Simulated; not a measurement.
# KLuS₂: a line through a two-coordinate scan

Method: DFT PBE, scalar-relativistic, plane waves, PAW.

### Step 1. The structure to begin with

Symmetry: R-3m, No. 166, trigonal system. Conventional cell: a = 3.974 Å, b = 3.974 Å, c = 22.049 Å, α = 90.00°, β = 90.00°, γ = 120.00°. Around K (site symmetry -3m) lie 6 S at 3.19 Å. Around Lu (site symmetry -3m) lie 6 S at 2.72 Å. Around S (site symmetry 3m) lie 3 Lu at 2.72 Å and 3 K at 3.19 Å.

Structure file:

```
K Lu S
1.0
     1.98691    1.14714    7.34980
    -1.98691    1.14714    7.34980
     0.00000   -2.29428    7.34980
K Lu S
1 1 2
Direct
  0.50000 0.50000 0.50000
  0.00000 0.00000 0.00000
  0.26711 0.26711 0.26711
  0.73289 0.73289 0.73289
```

It is the result of an earlier relaxation at this level (volume 25.13 Å³/atom; gap on the mesh: 2.38 eV).

### Step 2. The scan

The energy is mapped over volume and the cell's shape.

First coordinate, volume per atom: 11 values from 21.11 to 29.15 Å³. Second coordinate, c/a of the conventional cell: 11 values from 5.121 to 6.012.

Nothing else is relaxed (fractional coordinates fixed). Energies count from the relaxed crystal. Points are written as (first, second).

### Step 3. Point (21.11 Å³, 5.204)

File input.yaml:

```yaml
crystal:
  lattice:
    - [1.9152411975, 1.105765021, 6.6446101279]
    - [-1.9152411975, 1.105765021, 6.6446101279]
    - [0.0, -2.2115300419, 6.6446101279]
  atoms:
    - { symbol: K, position: [0.5, 0.5, 0.5] }
    - { symbol: Lu, position: [0.0, 0.0, 0.0] }
    - { symbol: S, position: [0.2671108574, 0.2671108574, 0.2671108574] }
    - { symbol: S, position: [0.7328891426, 0.7328891426, 0.7328891426] }
basis:
  ecutwfc: 420
kpoints:
  mp_grid: { grid: [9, 9, 9] }
hamiltonian:
  xc: pbe
scf:
  occupations: { method: gaussian, width: 0.05 }
output:
  forces: true
  stress: true
  eigenvalues: true
```

Command:

```console
dft run input.yaml --threads 4 --pin off --max-ram 10240MiB --backend cpu --events-out ev --progress --plain --runs-dir out
```

**Question.** How long does this run take on 4 threads of Intel Xeon Platinum 8488C (Sapphire Rapids), shared host, and how much memory does it need?

About 2.1 s, with a peak of 0.54 GiB.
